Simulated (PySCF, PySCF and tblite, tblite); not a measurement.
# 5-chlorothiophene-2-boronic acid (C4H4BClO2S): a path driven as rotation about a bond, and NMR exchange, part 2 of 2

PySCF and tblite. Atoms count from 0.

## 8. Barriers, rates and exchange

Job settings and geometry (Å):

```
{"job": {"smiles": "OB(O)c1ccc(Cl)s1", "charge": 0, "mult": 1, "motion": "rotation", "what": "aryl or vinyl borane", "atoms": [1, 3], "drives": [{"terms": [["t", [0, 1, 3, 4], 0.25], ["t", [0, 1, 3, 8], 0.25], ["t", [2, 1, 3, 4], 0.25], ["t", [2, 1, 3, 8], 0.25]], "by": 180, "n": 12}], "study": "path", "level": {"kind": "nmr", "xc": "PBE0", "basis": "pcSseg-1"}, "fields": [60, 100, 600], "first": 5, "seed": 710, "kind": "path"}, "charge": 0, "multiplicity": 1}
O     -2.349453    -0.496070     0.820624
B     -1.641597     0.358655     0.040705
O     -2.181117     1.395944    -0.643291
C     -0.106594     0.128223    -0.073309
C      0.650309    -0.860055     0.495459
C      2.022695    -0.788876     0.194633
C      2.304582     0.271225    -0.614104
Cl     3.843131     0.713003    -1.208151
S      0.894656     1.190649    -1.015483
H     -3.293475    -0.346867     0.885267
H     -3.125609     1.535095    -0.570930
H      0.215085    -1.620490     1.117701
H      2.762999    -1.479949     0.553151
```

The program printed:

```text
stationary points (kcal/mol above the start)
  n  kind          group   xTB      DFT    lowest mode
  0  minimum      Cs       0.00     0.00      45.9
  1  saddle       Cs       3.17     7.23     -47.5
  2  minimum      Cs      -0.00     0.00      46.2

GFN2-xTB energies: T/K, barrier G, reaction G (kcal/mol), k forward, k back (1/s)
 150.00     3.29    -0.00   1.01e+08   1.01e+08
 200.00     3.39     0.00   1.66e+09   1.66e+09
 250.00     3.50     0.00   9.09e+09    9.1e+09
 298.15     3.62     0.00   2.76e+10   2.77e+10
 350.00     3.76     0.00   6.57e+10   6.58e+10
 400.00     3.90     0.00   1.23e+11   1.24e+11
 500.00     4.21     0.00   3.03e+11   3.03e+11

PBE0/pcSseg-1 + D3(BJ) energies: T/K, barrier G, reaction G (kcal/mol), k forward, k back (1/s)
 150.00     7.35     0.00        121        122
 200.00     7.45     0.00   6.01e+04   6.04e+04
 250.00     7.56     0.00   2.55e+06   2.56e+06
 298.15     7.68     0.00    2.9e+07   2.92e+07
 350.00     7.82     0.00   1.91e+08   1.91e+08
 400.00     7.96     0.00   7.43e+08   7.46e+08
 500.00     8.27     0.00   5.07e+09   5.09e+09
```

Barriers by level (kcal/mol; entropies in cal/(mol K)). Zero-point and thermal terms come from xTB in every row. ΔG‡ leaves symmetry out; the rate counts equivalent paths (a factor of 2); effective ΔG‡, where given, is the barrier that would give that rate by Eyring's equation alone:

```csv
level,ΔE‡,with zero-point,ΔH‡,ΔS‡,ΔG‡ (298 K),ΔE of reaction,k at 298 K (1/s),effective ΔG‡
GFN2-xTB,3.17,3.10,2.58,-3.5,3.62,0.00,2.8e+10,3.21
PBE0/pcSseg-1 + D3(BJ),7.23,7.17,6.64,-3.5,7.68,0.00,2.9e+07,7.27
```

Sites that the driver pairs across this motion, and where their lines would merge (no couplings; faster rotations or exchange between molecules can average them sooner):

```csv
nucleus,sites: shielding (ppm),proton frequency (MHz),spread (Hz),coalescence (K),lines at 298 K
¹⁷O,O0: 226.8; O2: 223.5,60,26,146,1
¹⁷O,O0: 226.8; O2: 223.5,100,44,149,1
¹⁷O,O0: 226.8; O2: 223.5,600,265,160,1
```

Lines of quadrupolar nuclei are broad, so their coalescence could hardly be seen.

## 9. Shieldings, start: PBE0/pcSseg-1

Job settings and geometry (Å):

```
{"job": {"kind": "nmr", "xc": "PBE0", "basis": "pcSseg-1", "scf": {"conv": 0.001, "max_cycle": 60}, "pop": false}, "charge": 0, "multiplicity": 1}
O     -2.349453    -0.496070     0.820624
B     -1.641597     0.358655     0.040705
O     -2.181117     1.395944    -0.643291
C     -0.106594     0.128223    -0.073309
C      0.650309    -0.860055     0.495459
C      2.022695    -0.788876     0.194633
C      2.304582     0.271225    -0.614104
Cl     3.843131     0.713003    -1.208151
S      0.894656     1.190649    -1.015483
H     -3.293475    -0.346867     0.885267
H     -3.125609     1.535095    -0.570930
H      0.215085    -1.620490     1.117701
H      2.762999    -1.479949     0.553151
```

The program printed:

```text
final grid: 123440 points
cycle   1  E = -1187.7391289458  dE =  1.753e+00  |g| = 9.100e-01  |ddm| = 3.821e+00
cycle   2  E = -1187.5631564351  dE =  1.760e-01  |g| = 1.306e+00  |ddm| = 1.497e+00
cycle   3  E = -1187.8877505084  dE = -3.246e-01  |g| = 1.648e-01  |ddm| = 1.061e+00
cycle   4  E = -1187.8937496006  dE = -5.999e-03  |g| = 7.972e-02  |ddm| = 2.390e-01
cycle   5  E = -1187.8952605562  dE = -1.511e-03  |g| = 1.445e-02  |ddm| = 7.807e-02
cycle   6  E = -1187.8952995701  dE = -3.901e-05  |g| = 7.004e-03  |ddm| = 2.269e-02
converged SCF energy = -1187.8952995701

GIAO shielding tensors (ppm)
atom      isotropic    diamagn.    paramagn.     s11        s22        s33       span
  0 O      227.377     386.040    -158.664    145.793    267.674    268.664    122.871
  1 B       77.759     193.354    -115.595     65.402     77.140     90.734     25.331
  2 O      224.502     385.099    -160.597    147.339    261.874    264.294    116.955
  3 C       45.371     259.092    -213.721    -25.081     26.411    134.784    159.865
  4 C       44.638     250.490    -205.852    -44.481     29.203    149.192    193.673
  5 C       54.287     251.142    -196.856    -21.886     48.563    136.183    158.069
  6 C       32.144     261.970    -229.826    -52.932     56.324     93.041    145.973
  7 Cl     744.274    1144.518    -400.244    500.285    757.303    975.234    474.950
  8 S      224.189    1055.851    -831.662     65.899    255.947    350.720    284.821
  9 H       28.340      29.847      -1.506     22.268     23.807     38.946     16.678
 10 H       28.320      29.576      -1.256     22.081     23.669     39.209     17.128
 11 H       24.012      31.530      -7.518     20.469     24.276     27.292      6.823
 12 H       24.648      30.737      -6.089     21.169     24.203     28.571      7.402
```

It took 16 s on 1 thread of Arm Neoverse V2, shared host; peak memory 0.79 GiB.

Key values: HOMO -6.67 eV, LUMO -1.04 eV; dipole 3.96 D.

The input is unsound on purpose (SCF threshold far too loose), so these values are not to be used.

## 10. Single-point energy, saddle of leg 1: PBE0/pcSseg-1

Job settings and geometry (Å):

```
{"job": {"kind": "sp", "xc": "PBE0", "basis": "pcSseg-1", "scf": {"conv": 0.001, "max_cycle": 60}, "pop": false}, "charge": 0, "multiplicity": 1}
O     -2.149456     0.645171     1.334715
B     -1.648441     0.380559     0.109344
O     -2.382986     0.311606    -1.021254
C     -0.096427     0.133955    -0.009570
C      0.602066    -1.031756     0.087567
C      1.998630    -0.892020    -0.071094
C      2.353810     0.400568    -0.290961
Cl     3.933753     1.003678    -0.533932
S      0.981637     1.461495    -0.306259
H     -3.091740     0.803105     1.412103
H     -3.326445     0.468091    -0.956244
H      0.127121    -1.978814     0.269985
H      2.698479    -1.705641    -0.024399
```

The program printed:

```text
final grid: 123440 points
cycle   1  E = -1187.7282839072  dE =  1.754e+00  |g| = 9.082e-01  |ddm| = 3.792e+00
cycle   2  E = -1187.5672444515  dE =  1.610e-01  |g| = 1.283e+00  |ddm| = 1.536e+00
cycle   3  E = -1187.8779982098  dE = -3.108e-01  |g| = 1.445e-01  |ddm| = 1.045e+00
cycle   4  E = -1187.8824055595  dE = -4.407e-03  |g| = 7.725e-02  |ddm| = 2.247e-01
cycle   5  E = -1187.8838318277  dE = -1.426e-03  |g| = 1.374e-02  |ddm| = 7.479e-02
cycle   6  E = -1187.8838653609  dE = -3.353e-05  |g| = 6.718e-03  |ddm| = 2.099e-02
converged SCF energy = -1187.8838653609
```

It took 6.8 s on 1 thread of Arm Neoverse V2, shared host; peak memory 0.71 GiB.

In short: HOMO -6.55 eV, LUMO -0.53 eV; dipole 4.45 D.

The input is unsound on purpose (SCF threshold far too loose), so these values are not to be used.

## 11. Second level: PBE0/pcSseg-1 + D3(BJ)

Job settings and geometry (Å):

```
{"job": {"smiles": "OB(O)c1ccc(Cl)s1", "charge": 0, "mult": 1, "motion": "rotation", "what": "aryl or vinyl borane", "atoms": [1, 3], "drives": [{"terms": [["t", [0, 1, 3, 4], 0.25], ["t", [0, 1, 3, 8], 0.25], ["t", [2, 1, 3, 4], 0.25], ["t", [2, 1, 3, 8], 0.25]], "by": 180, "n": 12}], "study": "path", "level": {"kind": "nmr", "xc": "PBE0", "basis": "pcSseg-1", "bad": "SCF threshold far too loose", "scf": {"conv": 0.001, "max_cycle": 60}}, "fields": [60, 100, 600], "first": 5, "seed": 710, "kind": "pathvar"}, "charge": 0, "multiplicity": 1}
O     -2.349453    -0.496070     0.820624
B     -1.641597     0.358655     0.040705
O     -2.181117     1.395944    -0.643291
C     -0.106594     0.128223    -0.073309
C      0.650309    -0.860055     0.495459
C      2.022695    -0.788876     0.194633
C      2.304582     0.271225    -0.614104
Cl     3.843131     0.713003    -1.208151
S      0.894656     1.190649    -1.015483
H     -3.293475    -0.346867     0.885267
H     -3.125609     1.535095    -0.570930
H      0.215085    -1.620490     1.117701
H      2.762999    -1.479949     0.553151
```

The program printed:

```text
stationary points (kcal/mol above the start)
  n  kind          group   xTB      DFT    lowest mode
  0  minimum      Cs       0.00     0.00      45.9
  1  saddle       Cs       3.17     7.23     -47.5
  2  minimum      Cs      -0.00     0.00      46.2

GFN2-xTB energies: T/K, barrier G, reaction G (kcal/mol), k forward, k back (1/s)
 150.00     3.29    -0.00   1.01e+08   1.01e+08
 200.00     3.39     0.00   1.66e+09   1.66e+09
 250.00     3.50     0.00   9.09e+09    9.1e+09
 298.15     3.62     0.00   2.76e+10   2.77e+10
 350.00     3.76     0.00   6.57e+10   6.58e+10
 400.00     3.90     0.00   1.23e+11   1.24e+11
 500.00     4.21     0.00   3.03e+11   3.03e+11

PBE0/pcSseg-1 + D3(BJ) energies: T/K, barrier G, reaction G (kcal/mol), k forward, k back (1/s)
 150.00     7.35     0.00        121        122
 200.00     7.45     0.00   6.02e+04   6.05e+04
 250.00     7.56     0.00   2.55e+06   2.56e+06
 298.15     7.68     0.00   2.91e+07   2.92e+07
 350.00     7.82     0.00   1.91e+08   1.92e+08
 400.00     7.96     0.00   7.43e+08   7.46e+08
 500.00     8.27     0.00   5.07e+09   5.09e+09
```

This level is unsound on purpose: SCF threshold far too loose. Its values are not to be used.

Barriers by level (kcal/mol; entropies in cal/(mol K)). Zero-point and thermal terms come from xTB in every row. ΔG‡ leaves symmetry out; the rate counts equivalent paths (a factor of 2); effective ΔG‡, where given, is the barrier that would give that rate by Eyring's equation alone:

```csv
level,ΔE‡,with zero-point,ΔH‡,ΔS‡,ΔG‡ (298 K),ΔE of reaction,k at 298 K (1/s),effective ΔG‡
GFN2-xTB,3.17,3.10,2.58,-3.5,3.62,0.00,2.8e+10,3.21
PBE0/pcSseg-1 + D3(BJ),7.23,7.17,6.64,-3.5,7.68,0.00,2.9e+07,7.27
```

## 12. Outcome

The summary covers parts 1 to 2.

| quantity | value |
| --- | --- |
| barrier (PBE0/pcSseg-1 + D3(BJ)) | ΔE‡ 7.2, ΔG‡(298 K) 7.7 kcal/mol |
| barrier (GFN2-xTB) | ΔE‡ 3.2 kcal/mol |
| rate at 298 K | 2.9e+07 s⁻¹ |
| end of the path | the start, renumbered or mirrored |

The barrier is 7.2 kcal/mol at the DFT level (xTB: 3.2); with thermal terms and the count of paths the DFT value gives a rate of 2.9e+07 s⁻¹ at 298 K. An error of 1.4 kcal/mol changes that rate tenfold.
